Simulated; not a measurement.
# CsHf3Cd: what a guessed cell relaxes into

Aim: relax a trial structure of CsHf3Cd and see where it ends.

Program: an electronic-structure code. Level of theory: DFT PBE, scalar-relativistic, plane waves, PAW. These are calculated values, not measurements.

1 further run of the same task is left out (it didn't finish).

## Step 1: Starting point

It takes space group Pm-3m (No. 221, cubic). The conventional cell has a = 5.019 Å, b = 5.019 Å, c = 5.019 Å, α = 90.00°, β = 90.00°, γ = 90.00°. Cs (site symmetry m-3m) has 6 Hf at 2.51 Å in its first shell of neighbours. Hf (site symmetry 4/mmm) has 2 Cs at 2.51 Å in its first shell of neighbours. Cd (site symmetry m-3m) is surrounded by 12 Hf at 3.55 Å.

Coordinates:

```xyz
5
Lattice="5.0191 0.0000 0.0000 0.0000 5.0191 0.0000 0.0000 0.0000 5.0191" Properties=species:S:1:pos:R:3 pbc="T T T"
Cs    2.5096    2.5096    2.5096
Hf    0.0000    2.5096    2.5096
Hf    2.5096    0.0000    2.5096
Hf    2.5096    2.5096    0.0000
Cd    0.0000    0.0000    0.0000
```

Recipe of the guess: species swapped into a database cell of Mn3AgN (Pm-3m, No. 221), with Hf on the Mn sites, Cd on the Ag sites and Cs on the N sites. Lengths come from tabulated atomic sizes and are only a guess.

## Step 2: Probe: one point on a coarse mesh

Input file input.yaml:

```yaml
crystal:
  lattice:
    - [5.01911274, 0.0, 0.0]
    - [0.0, 5.01911274, 0.0]
    - [0.0, 0.0, 5.01911274]
  atoms:
    - { symbol: Cs, position: [0.5, 0.5, 0.5] }
    - { symbol: Hf, position: [0.0, 0.5, 0.5] }
    - { symbol: Hf, position: [0.5, 0.0, 0.5] }
    - { symbol: Hf, position: [0.5, 0.5, 0.0] }
    - { symbol: Cd, position: [0.0, 0.0, 0.0] }
basis:
  ecutwfc: 420
kpoints:
  mp_grid: { grid: [4, 4, 4] }
hamiltonian:
  xc: pbe
scf:
  occupations: { method: gaussian, width: 0.1 }
  lower_state_search: "off"
output:
  forces: true
  stress: true
  eigenvalues: true
```

The run is started by

```
$ dft run input.yaml --threads 1 --pin off --max-ram 2560MiB --backend cpu --events-out ev --progress --plain --runs-dir out
```

What it wrote, shortened:

```text
[...]
SCF converged after 10 iterations
Free energy (F): -61077.846953 eV
[...]
E sigma→0 (E₀):  -61077.821241 eV
Entropy (-TS):   -0.051424 eV (-10.285 meV/atom)
Fermi energy:    15.523470 eV
[...]
--- Forces (eV/Å), atoms counted from 1 ---
  atom   1  Cs     0.00000000     0.00000000    -0.00000000
  atom   2  Hf     0.00000000     0.00000000     0.00000000
  atom   3  Hf     0.00000000    -0.00000000     0.00000000
  atom   4  Hf     0.00000000     0.00000000     0.00000000
  atom   5  Cd    -0.00000000     0.00000000    -0.00000000
[...]
--- Stress (GPa, compression-positive) ---
       10.024429      -0.000000      -0.000000
       -0.000000      10.024429       0.000000
        0.000000      -0.000000      10.024429
  P = ⅓ Tr σ = 10.0244 GPa (100.244 kbar)
--- Band table (eV; the first three rows and the last of 10) ---
[...]
```

Run time: 3 s. Hardware: 1 thread of Intel Xeon 6975P-C (Granite Rapids), shared host; peak memory 0.48 GiB.

From the probe: pressure 10.0 GPa, largest force 0.00 eV/Å, gap on this mesh none (metal). A guess like this is first relaxed loosely on the coarse mesh.

## Step 3: Coarse relaxation

input.yaml, as its differences from that of step 2:

```diff
@@ -24 +24,6 @@
   eigenvalues: true
+relax:
+  adjacent_minimum: "off"
+  f_tol: 0.04
+  max_steps: 70
+  cell: { stress_tol: 0.4 }
```

The run is started by

```
$ dft run input.yaml --threads 1 --pin off --max-ram 2560MiB --backend cpu --events-out ev --progress --plain --runs-dir out
```

What it wrote:

```text
Warning: RAYON_NUM_THREADS=1 ignored (pool sized by the plan → 1); use --threads N
Engine: dft, x86_64-unknown-linux-gnu
Pseudopotentials: kind: paw
Pseudopotential: Cs, paw, valence charge 9, recommended cutoff 420 eV (normal), Cs.paw
Pseudopotential: Hf, paw, valence charge 26, recommended cutoff 420 eV (normal), Hf.paw
Pseudopotential: Cd, paw, valence charge 20, recommended cutoff 420 eV (normal), Cd.paw
Functional definition: PBE
  parameter kappa = 0.804
  parameter beta = 0.06672455060314922
  exchange = pbe_x(kappa = kappa, mu = beta*pi^2/3)
  correlation = pbe_c(beta = beta)
Crystal: 5 atoms, lattice volume = 126.439 Å³
Basis set: ecut = 420 eV, 2517 PW (Γ), exchange–correlation on 72×72×72 points (8 copies of the dense FFT grid, shifted against one another)
Bands: 65, of which v1, the nominal top of the filled ones, is band 54 counted from 1 (53 counted from 0)
Symmetry: 48 space group operations
Space group: Pm-3m (ITA 221), of the structure as read, at distance tolerance 5.0e-5 Å
k-points: 10 of 64
Non-local potential: Cs, projectors of the file, l = 0: 3, l = 1: 2, l = 2: 2, l = 3: 2
Non-local potential: Hf, projectors of the file, l = 0: 3, l = 1: 2, l = 2: 2, l = 3: 3
Non-local potential: Cd, projectors of the file, l = 0: 3, l = 1: 2, l = 2: 2, l = 3: 1
PAW form: soft (Blöchl's): semilocal exchange-correlation on the pseudo side does not see the compensation charge
PAW one-centre angular grid: Cs, 194 points (default); XC on 64 Gauss nodes
PAW one-centre angular grid: Hf, 590 points (default); XC on 64 Gauss nodes
PAW one-centre angular grid: Cd, 590 points (default); XC on 64 Gauss nodes
Initial density: superposition of atomic densities (neutral atoms: chi_scale 0, normalization atom), corrected by the library's trained network
Initial wavefunctions: pseudopotential atomic-orbital guess
Functional: x = pbe(κ = 0.804, μ = 0.2195149727645171), c = pbe(β = 0.06672455060314922)
SCF iter   1: F=—  HF=-61080.302561 eV  |F-HF|=—  |Δ(HF+E_count)|=         —  Δρ=4.83e-2  dr2=1.00e1  ethr=1.77e-3  ⟨swp⟩=6.1  Hψ=2349  notcnv=0  defer=1
preconditioner: auto → Kerker (q_TF=auto, 2.653 Å⁻¹)  [metal: Δε(μ)=0.092 eV  Ē_g=15.025 eV  σ=0.100 eV  W_gap=0.43  n_scr=32 (ndim 8)  ℏωp=30.8 eV  f_vac=0.000  D(μ)=5.49/eV (n_scr^D=56)]
SCF iter   2: F=—  HF=-61078.623462 eV  |F-HF|=—  |Δ(HF+E_count)|=    1.68e0  Δρ=2.49e-2  dr2=3.07e0  ethr=1.77e-3  ⟨swp⟩=3.0  Hψ=1187  notcnv=0  defer=26
SCF iter   3: F=—  HF=-61077.921046 eV  |F-HF|=—  |Δ(HF+E_count)|=   7.02e-1  Δρ=6.36e-3  dr2=1.99e-1  ethr=1.77e-3  ⟨swp⟩=3.1  Hψ=1105  notcnv=0  defer=25
SCF iter   4: F=—  HF=-61077.870658 eV  |F-HF|=—  |Δ(HF+E_count)|=   5.04e-2  Δρ=4.03e-3  dr2=4.53e-2  ethr=1.86e-4  ⟨swp⟩=2.1  Hψ=1273  notcnv=0  defer=28
SCF iter   5: F=—  HF=-61077.848176 eV  |F-HF|=—  |Δ(HF+E_count)|=   2.25e-2  Δρ=1.64e-3  dr2=4.46e-3  ethr=4.23e-5  ⟨swp⟩=2.0  Hψ=993  notcnv=0  defer=28
SCF iter   6: F=—  HF=-61077.846940 eV  |F-HF|=—  |Δ(HF+E_count)|=   1.24e-3  Δρ=3.35e-4  dr2=2.82e-4  ethr=4.17e-6  ⟨swp⟩=2.0  Hψ=1038  notcnv=0  defer=28
SCF iter   7: F=—  HF=-61077.846889 eV  |F-HF|=—  |Δ(HF+E_count)|=   5.10e-5  Δρ=1.59e-4  dr2=3.39e-5  ethr=2.64e-7  ⟨swp⟩=2.0  Hψ=1118  notcnv=0  defer=28
SCF iter   8: F=—  HF=-61077.846953 eV  |F-HF|=—  |Δ(HF+E_count)|=   6.42e-5  Δρ=5.76e-5  dr2=4.65e-6  ethr=3.17e-8  ⟨swp⟩=2.2  Hψ=1151  notcnv=0  defer=28
SCF iter   9: F=—  HF=-61077.846953 eV  |F-HF|=—  |Δ(HF+E_count)|=   2.51e-7  Δρ=2.52e-5  dr2=8.27e-7  ethr=4.35e-9  ⟨swp⟩=2.0  Hψ=1147  notcnv=0  defer=28
SCF iter  10: F=-61077.846953 eV  HF=-61077.846953 eV  |F-HF|=2.10e-8  |Δ(HF+E_count)|=   2.43e-7  Δρ=6.50e-6  dr2=7.41e-8  ethr=9.35e-11  ⟨swp⟩=10.5  Hψ=3509  notcnv=0
SCF 1 converged in 10 iterations: F = -61077.846953 eV  dr2 = 7.41e-8
relax step   1: F+E_penalty+E_count = -61077.84695255 eV  Δ(F+E_penalty+E_count) = +0.000e0 eV  max|allowed force component| = 9.440e-29 eV/Å  Δτ_max = 0.0000 Å  P = +10.024 GPa  Ω = 126.439 Å³  (10 SCF iters, dr2 threshold 1.00e-7 eV, accepted)
Crystal: 5 atoms, lattice volume = 145.847 Å³
Basis set: ecut = 420 eV, 2897 PW (Γ), exchange–correlation on 72×72×72 points (8 copies of the dense FFT grid, shifted against one another)
Initial density: handed on by an earlier stage of this run
Initial wavefunctions: those handed on with the density
iter 1 solved again at ethr=8.77e-4 eV; its pass at ethr=3.10e-3 eV (dr2=9.39e-1 eV) is discarded
SCF iter   1: F=—  HF=-61078.543418 eV  |F-HF|=—  |Δ(HF+E_count)|=         —  Δρ=1.41e-2  dr2=9.40e-1  ethr=8.77e-4  ⟨swp⟩=1.0  Hψ=3302  notcnv=0
preconditioner: auto → Kerker (q_TF=auto, 2.591 Å⁻¹)  [metal: Δε(μ)=0.086 eV  Ē_g=12.075 eV  σ=0.100 eV  W_gap=0.45  n_scr=32 (ndim 8)  ℏωp=26.6 eV  f_vac=0.000  D(μ)=7.62/eV (n_scr^D=80)]
SCF iter   2: F=—  HF=-61078.392588 eV  |F-HF|=—  |Δ(HF+E_count)|=   1.51e-1  Δρ=7.93e-3  dr2=3.77e-1  ethr=8.77e-4  ⟨swp⟩=2.0  Hψ=762  notcnv=0
SCF iter   3: F=—  HF=-61078.308259 eV  |F-HF|=—  |Δ(HF+E_count)|=   8.43e-2  Δρ=2.18e-3  dr2=1.77e-2  ethr=3.52e-4  ⟨swp⟩=2.0  Hψ=1148  notcnv=0  defer=4
SCF iter   4: F=—  HF=-61078.299126 eV  |F-HF|=—  |Δ(HF+E_count)|=   9.13e-3  Δρ=1.49e-3  dr2=6.38e-3  ethr=1.66e-5  ⟨swp⟩=2.0  Hψ=1147  notcnv=0  defer=4
SCF iter   5: F=—  HF=-61078.297157 eV  |F-HF|=—  |Δ(HF+E_count)|=   1.97e-3  Δρ=5.62e-4  dr2=1.13e-3  ethr=5.96e-6  ⟨swp⟩=2.0  Hψ=984  notcnv=0  defer=4
SCF iter   6: F=—  HF=-61078.296847 eV  |F-HF|=—  |Δ(HF+E_count)|=   3.10e-4  Δρ=1.36e-4  dr2=2.52e-5  ethr=1.06e-6  ⟨swp⟩=2.2  Hψ=997  notcnv=0  defer=4
SCF iter   7: F=—  HF=-61078.296902 eV  |F-HF|=—  |Δ(HF+E_count)|=   5.50e-5  Δρ=4.86e-5  dr2=3.90e-6  ethr=2.35e-8  ⟨swp⟩=2.0  Hψ=1154  notcnv=0  defer=4
SCF iter   8: F=-61078.296900 eV  HF=-61078.296900 eV  |F-HF|=1.95e-7  |Δ(HF+E_count)|=   1.68e-6  Δρ=1.70e-5  dr2=3.70e-7  ethr=4.67e-10  ⟨swp⟩=9.3  Hψ=3468  notcnv=0
SCF 2 converged in 8 iterations: F = -61078.296900 eV  dr2 = 3.70e-7
relax step   2: F+E_penalty+E_count = -61078.29690004 eV  Δ(F+E_penalty+E_count) = -4.499e-1 eV  max|allowed force component| = 4.395e-29 eV/Å  Δτ_max = 0.0000 Å  P = -1.081 GPa  Ω = 145.847 Å³  energy of the carried Pulay correction = -3.528e-3 eV  (8 SCF iters, dr2 threshold 5.00e-7 eV, accepted)
Crystal: 5 atoms, lattice volume = 143.701 Å³
Basis set: ecut = 420 eV, 2801 PW (Γ), exchange–correlation on 72×72×72 points (8 copies of the dense FFT grid, shifted against one another)
iter 1 solved again at ethr=7.20e-6 eV; its pass at ethr=3.10e-3 eV (dr2=7.70e-3 eV) is discarded
SCF iter   1: F=—  HF=-61078.308387 eV  |F-HF|=—  |Δ(HF+E_count)|=         —  Δρ=1.34e-3  dr2=7.70e-3  ethr=7.20e-6  ⟨swp⟩=2.0  Hψ=2730  notcnv=0
preconditioner: auto → Kerker (q_TF=auto, 2.597 Å⁻¹)  [metal: Δε(μ)=0.043 eV  Ē_g=12.003 eV  σ=0.100 eV  W_gap=0.23  n_scr=32 (ndim 8)  ℏωp=26.8 eV  f_vac=0.000  D(μ)=10.92/eV (n_scr^D=122)]
SCF iter   2: F=—  HF=-61078.307196 eV  |F-HF|=—  |Δ(HF+E_count)|=   1.19e-3  Δρ=7.79e-4  dr2=3.40e-3  ethr=7.19e-6  ⟨swp⟩=1.2  Hψ=654  notcnv=0
SCF iter   3: F=—  HF=-61078.306615 eV  |F-HF|=—  |Δ(HF+E_count)|=   5.81e-4  Δρ=2.97e-4  dr2=3.02e-4  ethr=3.18e-6  ⟨swp⟩=2.0  Hψ=1019  notcnv=0
SCF iter   4: F=—  HF=-61078.306269 eV  |F-HF|=—  |Δ(HF+E_count)|=   3.46e-4  Δρ=1.55e-4  dr2=1.05e-4  ethr=2.82e-7  ⟨swp⟩=2.0  Hψ=1011  notcnv=0
SCF iter   5: F=—  HF=-61078.306307 eV  |F-HF|=—  |Δ(HF+E_count)|=   3.79e-5  Δρ=9.13e-5  dr2=9.58e-6  ethr=9.86e-8  ⟨swp⟩=2.0  Hψ=1119  notcnv=0
SCF iter   6: F=—  HF=-61078.306298 eV  |F-HF|=—  |Δ(HF+E_count)|=   9.25e-6  Δρ=2.79e-5  dr2=9.92e-7  ethr=8.95e-9  ⟨swp⟩=2.0  Hψ=1181  notcnv=0
SCF iter   7: F=-61078.306297 eV  HF=-61078.306298 eV  |F-HF|=2.04e-7  |Δ(HF+E_count)|=   5.19e-7  Δρ=1.20e-5  dr2=1.57e-7  ethr=4.67e-10  ⟨swp⟩=7.0  Hψ=3010  notcnv=0
the search or the solves at the SCF's close seem to have found levels that the self-consistency loop had missed (the run counts 1). By its estimate they hold under 1e-12 electrons; where the run keeps them, the occupations were computed again with them
SCF 3 converged in 7 iterations: F = -61078.306297 eV  dr2 = 1.57e-7
relax step   3: F+E_penalty+E_count = -61078.30629731 eV  Δ(F+E_penalty+E_count) = -9.397e-3 eV  max|allowed force component| = 1.996e-29 eV/Å  Δτ_max = 0.0000 Å  P = -0.254 GPa  Ω = 143.701 Å³  energy of the carried Pulay correction = -3.163e-3 eV  (7 SCF iters, dr2 threshold 5.00e-7 eV, accepted)
Initial wavefunctions: pseudopotential atomic-orbital guess (no wavefunctions were taken with the density)
iter 1 solved again at ethr=7.10e-8 eV; its pass at ethr=3.10e-3 eV (dr2=7.59e-5 eV) is discarded
SCF iter   1: F=—  HF=-61078.309161 eV  |F-HF|=—  |Δ(HF+E_count)|=         —  Δρ=1.67e-4  dr2=6.71e-6  ethr=7.10e-8  ⟨swp⟩=3.3  Hψ=4082  notcnv=0
preconditioner: auto → Kerker (q_TF=auto, 2.597 Å⁻¹)  [metal: Δε(μ)=0.040 eV  Ē_g=12.010 eV  σ=0.100 eV  W_gap=0.22  n_scr=32 (ndim 8)  ℏωp=26.8 eV  f_vac=0.000  D(μ)=10.73/eV (n_scr^D=122)]
SCF iter   2: F=—  HF=-61078.309212 eV  |F-HF|=—  |Δ(HF+E_count)|=   5.18e-5  Δρ=8.35e-5  dr2=2.01e-6  ethr=6.27e-9  ⟨swp⟩=2.0  Hψ=1185  notcnv=0
SCF iter   3: F=—  HF=-61078.309213 eV  |F-HF|=—  |Δ(HF+E_count)|=   7.55e-7  Δρ=4.89e-5  dr2=6.35e-7  ethr=1.88e-9  ⟨swp⟩=2.0  Hψ=1015  notcnv=0
SCF iter   4: F=—  HF=-61078.309214 eV  |F-HF|=—  |Δ(HF+E_count)|=   5.90e-7  Δρ=1.59e-5  dr2=6.97e-8  ethr=5.93e-10  ⟨swp⟩=2.0  Hψ=776  notcnv=0
SCF iter   5: F=—  HF=-61078.309214 eV  |F-HF|=—  |Δ(HF+E_count)|=   5.92e-8  Δρ=2.69e-6  dr2=5.77e-9  ethr=6.51e-11  ⟨swp⟩=2.1  Hψ=1191  notcnv=0
SCF iter   6: F=-61078.309214 eV  HF=-61078.309214 eV  |F-HF|=3.13e-10  |Δ(HF+E_count)|=   1.85e-9  Δρ=5.69e-7  dr2=7.22e-10  ethr=2.99e-12  ⟨swp⟩=4.4  Hψ=2333  notcnv=0
SCF 4 converged in 6 iterations: F = -61078.309214 eV  dr2 = 7.22e-10
relax step   4: F+E_penalty+E_count = -61078.30921383 eV  Δ(F+E_penalty+E_count) = -2.917e-3 eV  max|allowed force component| = 2.853e-29 eV/Å  Δτ_max = 0.0000 Å  P = -0.254 GPa  Ω = 143.701 Å³  stress off target by 2.54e-1 GPa  SCF on the basis re-selected at this cell (its energy is not comparable with the rows above)  (6 SCF iters)
basis re-selected at this cell: Δ(F+E_penalty+E_count) = -2.917e-3 eV, ΔP = -0.000 GPa vs the last step (what re-selecting the basis moved, of the pressure what is left beyond the Pulay correction that the steps carried, after the strain that the cell walked since its last selection, with what the two solves' SCF thresholds leave and, on support functions, any second-order correction that the steps lacked; it is no measure of the basis error at this ecutwfc). This SCF's stress stands 2.54e-1 GPa from its target on what of the cell is left free (relax.cell.stress_tol is 4.00e-1 GPa) and its largest allowed force component is 2.85e-29 eV/Å (relax.f_tol is 4.00e-2 eV/Å): within both
SCF converged after 6 iterations
Free energy (F): -61078.309214 eV
Harris-Foulkes:  -61078.309214 eV  (|F-HF|=3.13e-10)
Internal energy: -61078.255581 eV  (E = F + TS)
E sigma→0 (E₀):  -61078.282398 eV
Entropy (-TS):   -0.053632 eV (-10.726 meV/atom)
Fermi energy:    13.432063 eV
--- Per-component energies (eV) ---
  E_band       = -852.506084
  E_kinetic    = 1924.850635
  E_local      = -22403.400919  (includes V_loc(G=0)·N_el)
  E_nonlocal   = -3670.949263
  E_hartree    = 10362.250451
  E_xc         = -1248.720485
  E_vxc        = -1144.544323  (∫ρ·V_xc dr)
  E_paw        = -29929.049711  (= ΣΔE_a)
  E_vpaw       = 3717.038151  (= ΣTr[D̂ρ^β])
  E_aug_tail   = 0.000008  (compensation charges beyond the density's cutoff)
  E_ewald      = -16113.236298
  E_smearing   = -0.053632  (= −TS)
  E_closure    = 0.000000  (closes the sum)
  Σ components = -61078.309214   (vs F -61078.309214, Δ=0.00e0)
--- Forces (eV/Å), atoms counted from 1 ---
  atom   1  Cs     0.00000000     0.00000000     0.00000000
  atom   2  Hf     0.00000000     0.00000000     0.00000000
  atom   3  Hf    -0.00000000     0.00000000     0.00000000
  atom   4  Hf     0.00000000     0.00000000     0.00000000
  atom   5  Cd    -0.00000000     0.00000000     0.00000000
  max |Σ_I F_I| component: 3.62e-29 eV/Å
--- Stress (GPa, compression-positive) ---
       -0.254443      -0.000000       0.000000
       -0.000000      -0.254443       0.000000
        0.000000       0.000000      -0.254443
  P = ⅓ Tr σ = -0.2544 GPa (-2.544 kbar)
--- Band table (eV; the first three rows and the last of 10) ---
  k-point 0: bands = ["-88.9098", "-49.9614", "-49.9614", "-49.9614", "-49.4143", "-49.4060", "-49.4060", "-18.3208", "-18.3208", "-18.3208", "-18.0155", "-18.0155", "-18.0155", "-18.0144", "-18.0144", "-18.0144", "-10.4308", "0.5164", "0.5164", "0.5164", "0.5729", "0.5729", "0.5729", "0.5768", "0.5768", "0.5768", "0.6139", "0.6251", "0.6251", "0.6251", "0.6284", "0.6284", "0.6284", "0.6284", "0.6284", "0.6393", "0.6393", "0.6393", "3.2306", "3.2306", "3.2306", "5.2399", "5.2399", "5.2442", "5.2442", "5.2442", "8.0502", "10.9525", "10.9525", "10.9525", "11.6424", "11.6424", "13.1142", "13.1142", "14.7280", "14.7280", "14.7280", "14.9887", "15.1508", "15.1508", "15.1508", "16.6616", "16.6616", "16.6616", "16.6904"]
  k-point 1: bands = ["-88.9098", "-49.9614", "-49.9614", "-49.9614", "-49.4133", "-49.4071", "-49.4060", "-18.3380", "-18.3168", "-18.3168", "-18.0251", "-18.0187", "-18.0187", "-18.0149", "-18.0149", "-18.0148", "-10.2804", "0.5230", "0.5230", "0.5303", "0.5728", "0.5736", "0.5736", "0.5763", "0.5763", "0.5769", "0.6156", "0.6255", "0.6255", "0.6264", "0.6266", "0.6283", "0.6288", "0.6288", "0.6290", "0.6373", "0.6375", "0.6375", "2.4488", "3.1654", "3.1654", "5.2460", "5.2463", "5.2519", "5.2519", "5.2558", "8.5000", "11.0072", "11.2622", "11.2622", "11.4216", "11.9153", "13.2107", "13.2573", "14.0949", "14.2657", "14.2657", "14.8892", "15.4631", "15.4631", "15.8438", "16.2006", "16.6354", "16.6354", "16.6630"]
  k-point 2: bands = ["-88.9098", "-49.9614", "-49.9614", "-49.9614", "-49.4115", "-49.4090", "-49.4060", "-18.3559", "-18.3127", "-18.3127", "-18.0337", "-18.0225", "-18.0225", "-18.0152", "-18.0149", "-18.0149", "-10.1243", "0.5298", "0.5298", "0.5558", "0.5731", "0.5750", "0.5750", "0.5751", "0.5751", "0.5770", "0.6185", "0.6234", "0.6259", "0.6259", "0.6283", "0.6293", "0.6301", "0.6301", "0.6314", "0.6341", "0.6348", "0.6348", "1.7677", "3.1023", "3.1023", "5.2485", "5.2521", "5.2591", "5.2591", "5.2711", "9.4321", "10.0494", "11.0659", "11.6004", "11.6004", "12.2449", "13.4999", "13.8319", "14.4832", "14.4832", "14.5848", "14.5860", "14.5860", "14.6468", "14.6953", "15.4016", "16.6644", "17.1274", "17.7864"]
  k-point 9: bands = ["-88.9098", "-49.9614", "-49.9614", "-49.9614", "-49.4090", "-49.4090", "-49.4090", "-18.6450", "-18.1982", "-18.1982", "-18.0691", "-18.0691", "-18.0691", "-17.9770", "-17.9770", "-17.9770", "-9.5240", "0.5725", "0.5725", "0.5725", "0.5774", "0.5774", "0.5774", "0.6152", "0.6152", "0.6152", "0.6214", "0.6214", "0.6254", "0.6254", "0.6264", "0.6264", "0.6264", "0.6422", "0.6426", "0.6426", "0.6426", "0.6558", "1.5291", "1.5291", "1.5291", "5.2374", "5.2374", "5.2374", "5.2846", "5.2846", "10.0084", "12.2534", "12.2534", "12.2534", "12.5581", "12.5581", "12.5581", "13.5258", "13.5258", "13.5258", "15.7396", "15.7396", "16.2984", "16.4268", "16.4268", "16.4268", "16.4701", "16.4701", "16.4701"]
--- Relaxed structure (3 steps of the walk, 3 accepted, 1 SCFs on fresh bases) ---
  F+E_penalty+E_count = -61078.30921383 eV   max|allowed force component| = 2.853e-29 eV/Å   (the final SCF, on the basis selected at the relaxed cell)
  cell:  # Å, volume = 143.7011 Å³
    - [5.237853341773918, -2.792598419361492e-33, -1.6691392851356043e-33]
    - [-2.792598419361492e-33, 5.237853341773918, 1.283953296258157e-34]
    - [-2.182720603638867e-33, 1.283953296258157e-34, 5.237853341773916]
  atoms:
    - { symbol: Cs, position: [0.5, 0.5, 0.5] }
    - { symbol: Hf, position: [-2.1504263712952987e-35, 0.5, 0.5] }
    - { symbol: Hf, position: [0.5, 8.23397458157987e-36, 0.5] }
    - { symbol: Hf, position: [0.5, 0.5, 2.957835529310649e-36] }
    - { symbol: Cd, position: [1.3470142883430028e-35, -1.3150376880312555e-35, -5.4360220538753466e-36] }
```

Wall time 13 s (1 thread of Intel Xeon 6975P-C (Granite Rapids), shared host); peak memory 0.52 GiB.

Relaxation path:

```csv
step,energy from step 1 (eV/cell),largest force component (eV/Å),pressure (GPa),volume (Å³)
1,0.0000,0.0000,10.02,126.44
2,-0.4499,0.0000,-1.08,145.85
3,-0.4593,0.0000,-0.25,143.70
4,-0.4623,0.0000,-0.25,143.70
```

Step 1 is the start. Step 4 repeats the geometry before it on a plane-wave basis chosen anew for that cell, so its energy need not be comparable with the rows above.

|  | before | after | change |
| --- | --- | --- | --- |
| a (Å) | 5.019 | 5.238 | +4.4 % |
| b (Å) | 5.019 | 5.238 | +4.4 % |
| c (Å) | 5.019 | 5.238 | +4.4 % |
| volume (Å³/atom) | 25.29 | 28.74 | +13.7 % |
| shortest distance (Å) | 2.510 | 2.619 | +4.4 % |
| space group (0.01 Å) | Pm-3m | Pm-3m | same |

The run keeps the 48 symmetry operations of the start, so it could not have lowered the symmetry.

[end of part 1 of 2]
